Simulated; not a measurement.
# Pa⁴⁺ in [Rn] 7s1: an all-electron calculation

What are the levels of the protactinium ion Pa4+, how large are its shells, and how does its energy divide?

Program: a radial shooting solver on a logarithmic mesh, Libxc functionals. Level of theory: scalar-relativistic Kohn-Sham, r2SCAN, spin-polarised, spherical densities, finite nucleus; open shells are filled with parallel spins first. These are calculated values, not measurements, unless marked.

**1. The system**

- element: protactinium (Z = 91)
- charge: +4
- electrons: 87
- configuration: [Rn] 7s1
- nuclear rms radius: 5.6995 fm

Outer shells as boxes (Hund's rule):

Pa⁴⁺
```
[Rn] core
7s [↑ ]
```

In the logs a row gives level, spin channel, occupation and eigenvalue; Etot, Ekin, Encl (electron-nucleus), Eh (Hartree) and Exc are energies, all in hartree; err is the last residual, it the number of iterations.

**2. Self-consistent calculation**

The run's settings:

```text
Z 91
configuration [Rn] 7s1
relativity scalar-relativistic
functional r2scan,r2scan
spin polarised
nucleus finite rms 5.6995 fm
c 137.035999084
```

Standard output:

```text
1s      1   1.0000       -4154.98713090
2s      1   1.0000        -776.37121942
2p      1   3.0000        -647.94677255
3s      1   1.0000        -197.09625200
3p      1   3.0000        -161.20832443
3d      1   5.0000        -129.38463312
4s      1   1.0000         -51.43777937
4p      1   3.0000         -39.66360311
4d      1   5.0000         -27.54370233
4f      1   7.0000         -14.65490457
5s      1   1.0000         -12.67683684
5p      1   3.0000          -9.05889626
5d      1   5.0000          -5.14168690
6s      1   1.0000          -3.22144064
6p      1   3.0000          -2.26607283
7s      1   1.0000          -1.18525586
1s      2   1.0000       -4154.98655445
2s      2   1.0000        -776.37093558
2p      2   3.0000        -647.94649763
3s      2   1.0000        -197.09587633
3p      2   3.0000        -161.20794105
3d      2   5.0000        -129.38424077
4s      2   1.0000         -51.43682963
4p      2   3.0000         -39.66257554
4d      2   5.0000         -27.54255851
4f      2   7.0000         -14.65380876
5s      2   1.0000         -12.67528288
5p      2   3.0000          -9.05697459
5d      2   5.0000          -5.13802937
6s      2   1.0000          -3.21825599
6p      2   3.0000          -2.26146509
7s      2   0.0000          -1.07559810
Etot -27191.012103507983
Ekin 31799.935454061586
Encl -68525.80215809532
Eh 9996.198716634775
Exc -461.3441161090254
err 4.2819042925872195e-06
it 12
```

**3. Orbitals and density**

From the orbitals of this run (lengths in bohr):

```
  level  occupation  energy (eV)      <r>  outermost maximum (interpolated)  90 % within  nodes
  1s up           1      -113063  0.01388                           0.00829       0.0257      0
1s down           1      -113063  0.01388                           0.00829       0.0257      0
  2s up           1       -21126  0.05826                            0.0491       0.0910      1
2s down           1       -21126  0.05826                            0.0491       0.0910      1
  2p up           3     -17631.5  0.05413                            0.0418       0.0885      0
2p down           3     -17631.5  0.05413                            0.0418       0.0885      0
  3s up           1      -5363.3   0.1502                             0.139        0.221      2
3s down           1      -5363.3   0.1502                             0.139        0.221      2
  3p up           3      -4386.7   0.1542                             0.141        0.231      1
3p down           3      -4386.7   0.1542                             0.141        0.231      1
  3d up           5      -3520.7   0.1403                             0.116        0.217      0
3d down           5      -3520.7   0.1403                             0.116        0.217      0
  4s up           1      -1399.7   0.3258                             0.310        0.466      3
4s down           1      -1399.7   0.3258                             0.310        0.466      3
  4p up           3      -1079.3   0.3502                             0.330        0.506      2
4p down           3      -1079.3   0.3502                             0.330        0.506      2
  4d up           5      -749.50   0.3640                             0.333        0.538      1
4d down           5      -749.47   0.3640                             0.333        0.538      1
  4f up           7      -398.78   0.3622                             0.291        0.562      0
4f down           7      -398.75   0.3622                             0.291        0.562      0
  5s up           1      -344.95   0.6829                             0.647        0.963      4
5s down           1      -344.91   0.6828                             0.647        0.963      4
  5p up           3      -246.51   0.7663                             0.717         1.09      3
5p down           3      -246.45   0.7661                             0.717         1.09      3
  5d up           5      -139.91   0.8985                             0.812         1.31      2
5d down           5      -139.81   0.8981                             0.811         1.31      2
  6s up           1      -87.660    1.464                              1.36         2.06      5
6s down           1      -87.573    1.466                              1.37         2.07      5
  6p up           3      -61.663    1.736                              1.59         2.47      4
6p down           3      -61.538    1.723                              1.59         2.44      4
  7s up           1      -32.252    3.038                              2.91         4.22      6
7s down           0      -29.269    3.037                              2.83         4.32      6
```

Radial density 4πr²ρ:

```
r (bohr)  4πr²ρ (e/bohr)
0.000551           9.201
0.000876           17.45
 0.00139           31.85
 0.00222           54.80
 0.00352           86.08
 0.00560           117.5
 0.00898           131.0
  0.0143           119.0
  0.0227           124.0
  0.0361           171.1
  0.0575           159.7
  0.0914           150.7
   0.145           154.6
   0.231           106.0
   0.368           102.2
   0.585           40.78
   0.938           23.07
    1.49           9.269
    2.37           2.431
    3.77          0.3382
```

Slater integrals of the outer shells (eV):

```
integral  shells   value
      F0  7s, 7s   8.038
      F0  7s, 6p   9.515
      G1  7s, 6p   1.085
      F0  7s, 6s   9.785
      G0  7s, 6s   0.548
      F0  7s, 5d  10.347
      G2  7s, 5d   0.517
      F0  6p, 6p  14.090
      F2  6p, 6p   7.748
      F0  6p, 6s  15.171
```

X-ray form factor f at sin θ/λ (1/Å): 0.05: 86.03, 0.15: 79.72, 0.25: 71.58, 0.4: 60.74, 0.6: 49.76, 1: 34.86, 1.5: 23.82.

**4. Summary of results**

| quantity | value |
| --- | --- |
| total energy | -27191.0121 hartree |
| exchange-correlation share of it | 1.70 % |
| −T/E | 1.1695 |
| highest occupied level | 7s up, -32.252 eV |
| most extended occupied level | 7s up, <r> = 3.04 bohr |
| radius at density 0.001 e/bohr³ | 4.10 bohr |
| maxima of the radial density | 4 |

7 principal shells are occupied and 4 maxima appear in the radial density; where shells overlap, one shows as a shoulder or not at all. −T/E is 1.170: with relativity the kinetic term as defined here no longer equals −E. This is not the tabulated ground configuration, so its levels and sizes aren't those of the ground state, and no measured value stands beside it.

Time and hardware: the run behind this needed 0.27 s of wall time on one thread (processor not recorded).
